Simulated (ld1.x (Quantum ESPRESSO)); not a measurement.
**Pseudopotential generation for nickel: ultrasoft, PBEsol**

Do these settings give a usable potential? It is generated, then checked for transferability, scattering, ghosts and hardness.

The numbers are computed with ld1.x (Quantum ESPRESSO) 7.5 (PBEsol, scalar-relativistic, spin-unpolarised reference atom).

### 1 Settings

Typed settings, in words:

```json
{
 "element": "nickel (Ni, Z = 28)",
 "type": "ultrasoft",
 "frozen core": "[Ar]",
 "valence charge": "10",
 "reference configuration": "3d8 4s1 4p0 (charge +1)",
 "partial waves": "4s (bound): rcut 1.60, rcutus 1.85 bohr; 4s channel at 2.35 Ry: rcut 1.60, rcutus 1.85 bohr; 4p (bound, empty): rcut 1.70, rcutus 2.35 bohr; 4p channel at 2.15 Ry: rcut 1.70, rcutus 2.35 bohr; 3d (bound): rcut 0.90, rcutus 1.00 bohr; 3d channel at -0.05 Ry: rcut 0.90, rcutus 1.00 bohr",
 "local potential": "all-electron potential smoothed inside 1.65 bohr (lloc = -2)",
 "core correction": "Bessel-smoothed model core inside 0.95 bohr",
 "augmentation charge": "built from norm-conserving waves at rcut, not smoothed further"
}
```

The outer shells as boxes (Hund's rule for the drawing; the calculation is spin-unpolarised):

```
[Ar] core
3d [↑↓][↑↓][↑↓][↑ ][↑ ]
4s [↑ ]
4p [  ][  ][  ]
```

### 2 The generation run

Ni.in reads:

```
 &input
   title='Ni', zed=28., rel=1, dft='PBESOL', iswitch=3,
   config='[Ar] 3d8 4s1 4p0',
   nld=3, rlderiv=2.55, eminld=-3.0, emaxld=5.0, deld=0.02
 /
 &inputp
   pseudotype=3, tm=.true., lloc=-2, rcloc=1.65,
   nlcc=.true., new_core_ps=.true., rcore=0.95,
   file_pseudopw='Ni.UPF', file_wfcaegen='ae.wfc', file_wfcncgen='nc.wfc', file_beta='beta', file_chi='chi', file_wfcusgen='us.wfc'
 /
6
4S  1  0   1.00   0.00  1.60  1.85  0.0
4S  1  0   0.00   2.35  1.60  1.85  0.0
4P  2  1   0.00   0.00  1.70  2.35  0.0
4P  2  1   0.00   2.15  1.70  2.35  0.0
3D  3  2   8.00   0.00  0.90  1.00  0.0
3D  3  2   0.00  -0.05  0.90  1.00  0.0
 &test
   configts(1)='3d8 4s1 4p0'
 /
```

On the command line:

```console
ld1.x < Ni.in > Ni.out
```

Output in Ni.out (without the banner and most projector matrices):

```text
     Program LD1 v.7.5
     --------------------------- All-electron run ----------------------------

     Ni
     scalar relativistic calculation

     atomic number is 28.00
     dft =PBESOL   lsd =0 sic =0 latt =0  beta=0.20 tr2=1.0E-14
     Exchange-correlation= PBESOL
                           (   1   4  10   8   0   0   0)
     mesh =1195 r(mesh) =  98.77016 a.u. xmin = -7.00 dx = 0.01250
     1 Ry =  13.60569312 eV, c = 137.03599908

     n l     nl                  e(Ry)          e(Ha)          e(eV)
     1 0     1S 1( 2.00)      -603.6815      -301.8407     -8213.5046
     2 0     2S 1( 2.00)       -72.7505       -36.3753      -989.8216
     2 1     2P 1( 6.00)       -62.7051       -31.3526      -853.1466
     3 0     3S 1( 2.00)        -8.8118        -4.4059      -119.8907
     3 1     3P 1( 6.00)        -5.9080        -2.9540       -80.3821
     3 2     3D 1( 8.00)        -1.3196        -0.6598       -17.9543
     4 0     4S 1( 1.00)        -0.9684        -0.4842       -13.1764
     4 1     4P 1( 0.00)        -0.5531        -0.2766        -7.5258

     final scf error:  1.6E-15 reached in  31 iterations

     Etot =   -3037.787020 Ry,   -1518.893510 Ha,  -41331.197968 eV

     Ekin =    3079.676723 Ry,    1539.838361 Ha,   41901.136410 eV
     Encl =   -7276.434968 Ry,   -3638.217484 Ha,  -99000.941208 eV
     Eh   =    1282.378366 Ry,     641.189183 Ha,   17447.646522 eV
     Exc  =    -123.407141 Ry,     -61.703571 Ha,   -1679.039692 eV

     normalization and overlap integrals

     s(1S/1S) =  1.000000  <r> =   0.0541  <r2> =    0.0039  r(max) =   0.0353
     s(2S/2S) =  1.000000  <r> =   0.2451  <r2> =    0.0709  r(max) =   0.2055
     s(2P/2P) =  1.000000  <r> =   0.2154  <r2> =    0.0570  r(max) =   0.1641
     s(3S/3S) =  1.000000  <r> =   0.7410  <r2> =    0.6346  r(max) =   0.6410
     s(3P/3P) =  1.000000  <r> =   0.7794  <r2> =    0.7177  r(max) =   0.6491
     s(3D/3D) =  1.000000  <r> =   0.9910  <r2> =    1.3072  r(max) =   0.6331
     s(4S/4S) =  1.000000  <r> =   2.5316  <r2> =    7.3600  r(max) =   2.1282
     s(4P/4P) =  1.000000  <r> =   3.2642  <r2> =   12.3643  r(max) =   2.6652

     ------------------------ End of All-electron run ------------------------

     --------------------- Generating US pseudopotential ---------------------

      Generating local potential from pseudized AE potential:
      Matching radius rcloc =   1.6500
      Enforcing V''(0)=0 (lloc=-2)

      Local pseudo, rcloc= 1.637 Estimated cut-off energy=    11.89 Ry

      Computing core charge for nlcc:

       r > 0.96 : true rho core
      Core charge pseudized with two Bessel functions
      Integrated core pseudo-charge :  10.36

      Wfc   4S  rcut= 1.596  Using Troullier-Martins method
      Wfc-us  4S rcutus= 1.855  Estimated cut-off energy=    12.31 Ry

      Wfc   4S  rcut= 1.596  Using Troullier-Martins method
      Wfc-us  4S rcutus= 1.855  Estimated cut-off energy=    17.81 Ry

      Wfc   4P  rcut= 1.721  Using Troullier-Martins method
      Wfc-us  4P rcutus= 2.323  Estimated cut-off energy=    13.53 Ry

      Wfc   4P  rcut= 1.721  Using Troullier-Martins method
      Wfc-us  4P rcutus= 2.323  Estimated cut-off energy=    20.48 Ry

      Wfc   3D  rcut= 0.898  Using Troullier-Martins method
      Wfc-us  3D rcutus= 0.993  Estimated cut-off energy=   115.68 Ry

      Wfc   3D  rcut= 0.898  Using Troullier-Martins method
      Wfc-us  3D rcutus= 0.993  Estimated cut-off energy=   121.69 Ry

     ------------------- End of pseudopotential generation -------------------

     [... the all-electron block is printed once more ...]


     Computing logarithmic derivative in   2.55120
     Computing logarithmic derivative in   2.55120
     Computing the partial wave expansion
     R is outside the sphere for l=    0 j= 0.00
     R is outside the sphere for l=    0 j= 0.00
     R is outside the sphere for l=    1 j= 0.00
     R is outside the sphere for l=    1 j= 0.00
     R is outside the sphere for l=    2 j= 0.00
     R is outside the sphere for l=    2 j= 0.00

     ---------------------- Testing the pseudopotential ----------------------

     Ni
     scalar relativistic calculation

     atomic number is 28.00   valence charge is 10.00
     dft =PBESOL   lsd =0 sic =0 latt =0  beta=0.20 tr2=1.0E-14
     mesh =1195 r(mesh) =  98.77016 xmin = -7.00 dx = 0.01250

     n l     nl             e AE (Ry)        e PS (Ry)    De AE-PS (Ry)
     3 2     3D   1( 8.00)       -1.31961       -1.31962        0.00000
     1 0     4S   1( 1.00)       -0.96845       -0.96845        0.00000
     2 1     4P   1( 0.00)       -0.55314       -0.55314        0.00000

     eps = 5.4E-16  iter =  4

     Etot =   -3037.787020 Ry,   -1518.893510 Ha,  -41331.197968 eV
     Etotps =   -99.670599 Ry,     -49.835300 Ha,   -1356.087588 eV

     Ekin =      76.674353 Ry,      38.337176 Ha,    1043.207716 eV
     Encl =    -156.504970 Ry,     -78.252485 Ha,   -2129.358599 eV
     Ehrt =      67.773321 Ry,      33.886660 Ha,     922.103003 eV
     Ecxc =     -41.098501 Ry,     -20.549251 Ha,    -559.173595 eV
     (Ecc =     -22.031518 Ry,     -11.015759 Ha,    -299.754073 eV)
     Epseu=     -46.514801 Ry,     -23.257401 Ha,    -632.866113 eV

     ---------------------- End of pseudopotential test ----------------------
```

Wall time 2 s (1 thread of Neoverse-V1, shared host). This counts the later configuration tests of the new file too.

Partial waves on a coarse radial grid (AE all-electron, PS pseudo):

```csv
r (bohr),3d AE,3d PS,4s AE,4s PS
0.118,0.1351,0.0178,0.1417,0.0159
0.235,0.4642,0.1249,0.1162,0.0339
0.353,0.7518,0.3451,-0.1246,0.0564
0.470,0.9192,0.6135,-0.2813,0.0846
0.588,0.9827,0.8342,-0.3055,0.1201
0.705,0.9761,0.9367,-0.2336,0.1627
0.822,0.9306,0.9288,-0.1117,0.2124
0.940,0.8657,0.8659,0.0288,0.2687
1.058,0.7938,0.7938,0.1670,0.3295
1.175,0.7220,0.7220,0.2913,0.3920
1.292,0.6531,0.6531,0.3985,0.4543
1.410,0.5882,0.5882,0.4877,0.5142
1.528,0.5285,0.5285,0.5585,0.5684
1.645,0.4747,0.4747,0.6119,0.6144
1.763,0.4255,0.4255,0.6507,0.6508
1.880,0.3815,0.3815,0.6759,0.6759
1.998,0.3415,0.3415,0.6901,0.6901
2.115,0.3059,0.3059,0.6945,0.6945
2.232,0.2738,0.2738,0.6910,0.6910
2.350,0.2448,0.2448,0.6809,0.6809
2.468,0.2187,0.2187,0.6653,0.6653
2.585,0.1956,0.1956,0.6457,0.6457
2.702,0.1747,0.1747,0.6228,0.6228
2.820,0.1559,0.1559,0.5973,0.5973
2.938,0.1390,0.1390,0.5701,0.5701
3.055,0.1240,0.1240,0.5420,0.5420
```

### 3 Testing the new file in other configurations

Ni.test.in reads:

```
 &input
   title='Ni', zed=28., rel=1, dft='PBESOL', iswitch=2,
   config='[Ar] 3d8 4s1 4p0'
 /
 &test
   file_pseudo='Ni.UPF', nconf=8,
   configts(1)='3d8 4s1 4p0',
   configts(2)='3d8 4s2 4p0',
   configts(3)='3d8 4s0 4p0',
   configts(4)='3d7 4s0 4p0',
   configts(5)='3d8.5 4s1.5 4p0',
   configts(6)='3d9 4s0 4p0',
   configts(7)='3d9 4s1 4p0',
   configts(8)='3d6 4s0 4p0'
 /
```

On the command line:

```console
ld1.x < Ni.test.in > Ni.test.out
```

Ni.test.out, the pseudopotential blocks, each with the warnings that came before it:

```text
     ---------------------- Testing the pseudopotential ----------------------

     Ni
     scalar relativistic calculation

     atomic number is 28.00   valence charge is 10.00
     dft =PBESOL   lsd =0 sic =0 latt =0  beta=0.20 tr2=1.0E-14
     mesh =1195 r(mesh) =  98.77016 xmin = -7.00 dx = 0.01250

     n l     nl             e AE (Ry)        e PS (Ry)    De AE-PS (Ry)
     3 2     3D   1( 8.00)       -1.31961       -1.31962        0.00000
     1 0     4S   1( 1.00)       -0.96845       -0.96845        0.00000
     2 1     4P   1( 0.00)       -0.55314       -0.55314        0.00000

     eps = 5.5E-16  iter =  4

     Etot =   -3037.787020 Ry,   -1518.893510 Ha,  -41331.197968 eV
     Etotps =   -99.670599 Ry,     -49.835300 Ha,   -1356.087588 eV

     Ekin =      76.674353 Ry,      38.337176 Ha,    1043.207716 eV
     Encl =    -156.504970 Ry,     -78.252485 Ha,   -2129.358599 eV
     Ehrt =      67.773321 Ry,      33.886660 Ha,     922.103003 eV
     Ecxc =     -41.098501 Ry,     -20.549251 Ha,    -559.173595 eV
     (Ecc =     -22.031518 Ry,     -11.015759 Ha,    -299.754073 eV)
     Epseu=     -46.514801 Ry,     -23.257401 Ha,    -632.866113 eV

     ---------------------- End of pseudopotential test ----------------------

     ---------------------- Testing the pseudopotential ----------------------

     Ni
     [...]
     n l     nl             e AE (Ry)        e PS (Ry)    De AE-PS (Ry)
     3 2     3D   1( 8.00)       -0.65417       -0.65749        0.00332
     1 0     4S   1( 2.00)       -0.41616       -0.41545       -0.00071
     2 1     4P   1( 0.00)       -0.08762       -0.08748       -0.00015

     eps = 1.0E-15  iter =  9

     Etot =   -3038.473244 Ry,   -1519.236622 Ha,  -41340.534517 eV
     Etotps =  -100.356412 Ry,     -50.178206 Ha,   -1365.418540 eV
     dEtot_ae =      -0.686224 Ry
     dEtot_ps =      -0.685812 Ry,   Delta E=      -0.000411 Ry

     [...]
     ---------------------- End of pseudopotential test ----------------------

     ---------------------- Testing the pseudopotential ----------------------

     Ni
     [...]
     n l     nl             e AE (Ry)        e PS (Ry)    De AE-PS (Ry)
     3 2     3D   1( 8.00)       -2.08291       -2.07914       -0.00377
     1 0     4S   1( 0.00)       -1.57641       -1.57917        0.00276
     2 1     4P   1( 0.00)       -1.08772       -1.08987        0.00215

     eps = 4.9E-15  iter =  8

     Etot =   -3036.518386 Ry,   -1518.259193 Ha,  -41313.937317 eV
     Etotps =   -98.400681 Ry,     -49.200341 Ha,   -1338.809473 eV
     dEtot_ae =       1.268634 Ry
     dEtot_ps =       1.269918 Ry,   Delta E=      -0.001284 Ry

     [...]
     ---------------------- End of pseudopotential test ----------------------

     ---------------------- Testing the pseudopotential ----------------------

     Ni
     [...]
     n l     nl             e AE (Ry)        e PS (Ry)    De AE-PS (Ry)
     3 2     3D   1( 7.00)       -3.45662       -3.48975        0.03314  !
     1 0     4S   1( 0.00)       -2.43992       -2.44061        0.00069
     2 1     4P   1( 0.00)       -1.84973       -1.84882       -0.00091

     eps = 2.5E-16  iter =  7

     Etot =   -3033.766837 Ry,   -1516.883419 Ha,  -41276.500594 eV
     Etotps =   -95.637542 Ry,     -47.818771 Ha,   -1301.215046 eV
     dEtot_ae =       4.020183 Ry
     dEtot_ps =       4.033057 Ry,   Delta E=      -0.012875 Ry

     [...]
     ---------------------- End of pseudopotential test ----------------------

     BEWARE! Errors in PS-KS equations
     Warning: n=1, l=0 expected 0 nodes, found 1
     Warning: n=2, l=1 expected 0 nodes, found 2
     Warning: n=3, l=2 expected 0 nodes, found 1
     ---------------------- Testing the pseudopotential ----------------------

     Ni
     [...]
     n l     nl             e AE (Ry)        e PS (Ry)    De AE-PS (Ry)
     3 2     3D   1( 8.50)       -0.48586       -0.01312       -0.47275  !
     1 0     4S   1( 1.50)       -0.37127       -0.11922       -0.25205  !
     2 1     4P   1( 0.00)       -0.06830       -0.06830        0.00000

     eps = 3.1E-18  iter = 17

     Etot =   -3038.560536 Ry,   -1519.280268 Ha,  -41341.722182 eV
     Etotps =   -22.321853 Ry,     -11.160927 Ha,    -303.704287 eV
     dEtot_ae =      -0.773515 Ry
     dEtot_ps =      77.348746 Ry,   Delta E=     -78.122261 Ry

     [...]
     ---------------------- End of pseudopotential test ----------------------

     ---------------------- Testing the pseudopotential ----------------------

     Ni
     [...]
     n l     nl             e AE (Ry)        e PS (Ry)    De AE-PS (Ry)
     3 2     3D   1( 9.00)       -0.95142       -0.94298       -0.00844  !
     1 0     4S   1( 0.00)       -0.83906       -0.84599        0.00693  !
     2 1     4P   1( 0.00)       -0.46406       -0.46903        0.00497

     eps = 5.1E-15  iter = 10

     Etot =   -3038.012846 Ry,   -1519.006423 Ha,  -41334.270486 eV
     Etotps =   -99.887095 Ry,     -49.943547 Ha,   -1359.033161 eV
     dEtot_ae =      -0.225826 Ry
     dEtot_ps =      -0.216496 Ry,   Delta E=      -0.009330 Ry

     [...]
     ---------------------- End of pseudopotential test ----------------------

     BEWARE! Errors in PS-KS equations
     ---------------------- Testing the pseudopotential ----------------------

     Ni
     [...]
     n l     nl             e AE (Ry)        e PS (Ry)    De AE-PS (Ry)
     3 2     3D   1( 9.00)       -0.34286       -0.00083       -0.34203  !
     1 0     4S   1( 1.00)       -0.33024       -0.01315       -0.31709  !
     2 1     4P   1( 0.00)       -0.05116       -0.05116        0.00000

     eps = 1.1E-15  iter = 21

     Etot =   -3038.591457 Ry,   -1519.295729 Ha,  -41342.142892 eV
     Etotps =   -22.052170 Ry,     -11.026085 Ha,    -300.035062 eV
     dEtot_ae =      -0.804437 Ry
     dEtot_ps =      77.618429 Ry,   Delta E=     -78.422866 Ry

     [...]
     ---------------------- End of pseudopotential test ----------------------

     ---------------------- Testing the pseudopotential ----------------------

     Ni
     [...]
     n l     nl             e AE (Ry)        e PS (Ry)    De AE-PS (Ry)
     3 2     3D   1( 6.00)       -5.02992       -5.14224        0.11232  !
     1 0     4S   1( 0.00)       -3.40905       -3.41158        0.00253
     2 1     4P   1( 0.00)       -2.72761       -2.72585       -0.00176

     eps = 6.6E-15  iter = 10

     Etot =   -3029.539189 Ry,   -1514.769595 Ha,  -41218.980514 eV
     Etotps =   -91.340598 Ry,     -45.670299 Ha,   -1242.752149 eV
     dEtot_ae =       8.247831 Ry
     dEtot_ps =       8.330001 Ry,   Delta E=      -0.082170 Ry

     [...]
     ---------------------- End of pseudopotential test ----------------------
```

2 tests gave no usable energy difference (3d8.5 4s1.5 4p0; 3d9 4s1 4p0).

The tests as a table, with energies relative to 3d8 4s1 4p0.

| valence configuration | charge | ΔE all-electron (eV) | error AE − PS (meV) |
| --- | --- | --- | --- |
| 3d8 4s2 4p0 | 0 | -9.337 | -5.6 |
| 3d8 4s0 4p0 | +2 | 17.261 | -17 |
| 3d7 4s0 4p0 | +3 | 54.697 | -175 |
| 3d9 4s0 4p0 | +1 | -3.073 | -127 |
| 3d6 4s0 4p0 | +4 | 112.217 | -1118 |

### 4 Logarithmic derivatives

Taken from the files of the generation run. The phase is arctan(r·u′/u) with u = r·R, unwrapped, with energies in Ry. A pole is an energy at which the radial function vanishes at the test radius. The pseudo phase is shifted by a multiple of π to meet the all-electron one at the reference energy. Levels narrower than the energy grid can be missing from the poles. The last column is the largest difference on the grid between −1 and +1 Ry.

| channel | radius (bohr) | reference (Ry) | poles AE | poles PS | window around the reference with phases within 0.05 rad (Ry) | largest difference near zero (rad) |
| --- | --- | --- | --- | --- | --- | --- |
| s | 2.55 | -0.97 | 0.66 | 0.65 | below 4.0 | 0.001 |
| p | 2.55 | -0.55 | 1.72 | 1.71 | below 4.6 | 0.001 |
| d | 2.55 | -1.32 | -1.23, 3.59 | -1.23, 3.60 | the whole range | 0.000 |

Phases (rad) along the scan:

```csv
E (Ry),p AE,p PS,d AE,d PS
-3.00,1.293,1.292,1.327,1.327
-2.52,1.253,1.252,1.297,1.297
-2.04,1.193,1.192,1.244,1.244
-1.56,1.089,1.088,1.027,1.027
-1.08,0.870,0.869,-1.736,-1.736
-0.60,0.256,0.256,-1.899,-1.899
-0.12,-0.784,-0.785,-2.033,-2.033
0.36,-1.243,-1.244,-2.273,-2.273
0.84,-1.422,-1.423,-2.886,-2.886
1.32,-1.517,-1.518,-3.861,-3.861
1.80,-1.581,-1.581,-4.322,-4.322
2.28,-1.631,-1.631,-4.510,-4.510
2.76,-1.679,-1.678,-4.610,-4.609
3.24,-1.731,-1.727,-4.675,-4.674
3.72,-1.797,-1.789,-4.725,-4.724
4.20,-1.898,-1.879,-4.768,-4.767
4.68,-2.094,-2.041,-4.812,-4.810
```

### 5 Plane-wave convergence, by spherical Bessel functions

This step uses the generator's waves and projectors in a separate script. Basis: spherical Bessel functions vanishing at 20 bohr, q² up to the cutoff; potential fixed at the reference.

All-electron valence levels (Ry): 4s -0.9685, 4p -0.5531, 3d -1.3196. The lowest levels of each channel (Ry) by cutoff; the last column sums, over occupied levels, occupation times the distance from the level at 400 Ry. A positive value at high cutoff is not a bound level.

```csv
cutoff (Ry),s #1,p #1,d #1,f #1,Σ f·Δε (mRy)
8,-0.9625,-0.5531,-0.2147,-0.0509,8845.5
18,-0.9684,-0.5532,-0.2444,-0.0509,8602.2
30,-0.9686,-0.5532,-0.3213,-0.0509,7986.7
50,-0.9686,-0.5532,-0.8921,-0.0509,3420.2
80,-0.9686,-0.5532,-1.2787,-0.0509,328.2
120,-0.9686,-0.5532,-1.3183,-0.0509,10.9
140,-0.9686,-0.5532,-1.3186,-0.0509,8.8
180,-0.9686,-0.5532,-1.3195,-0.0509,1.5
230,-0.9686,-0.5532,-1.3196,-0.0509,1.0
300,-0.9686,-0.5532,-1.3197,-0.0509,0.2
400,-0.9686,-0.5532,-1.3197,-0.0509,0.0
```

The sum stays within 10 mRy from 140 Ry and within 1 mRy from 230 Ry. The sum leaves out empty levels, which can need more. Ghost test: no level below the all-electron spectrum of its channel (s, p, d, f tested).

### 6 Outcome

```
                                                quantity                                          value
               cutoffs for 10 and 1 mRy, occupied levels                              140 Ry and 230 Ry
                                            bound ghosts                                     none found
                            largest test error (AE − PS)  -1118 meV, for 3d6 4s0 4p0 (2 tests unsolved)
largest phase difference near zero energy, channels read                                      0.001 rad
         lowest eigenvalue of the overlap (Bessel basis)                                      0.302 (s)
```

By total energies transferability is poor: the largest error is 1118 meV on 112.2 eV, for 3d6 4s0 4p0. That test lies far up in energy; among those under 40 eV, nearer to bonding, the largest error is 127 meV. Of the tests 2 gave no usable energy difference, which is a warning in itself. It counts as very hard, with 140 Ry needed at the looser tolerance. The slowest occupied level is 3d: taken alone it needs 160 Ry to come within 1 mRy, against 12 Ry for 4s. The Bessel-basis test finds no level below the valence levels. Near zero energy the phases of the channels with partial waves agree within 0.001 rad.
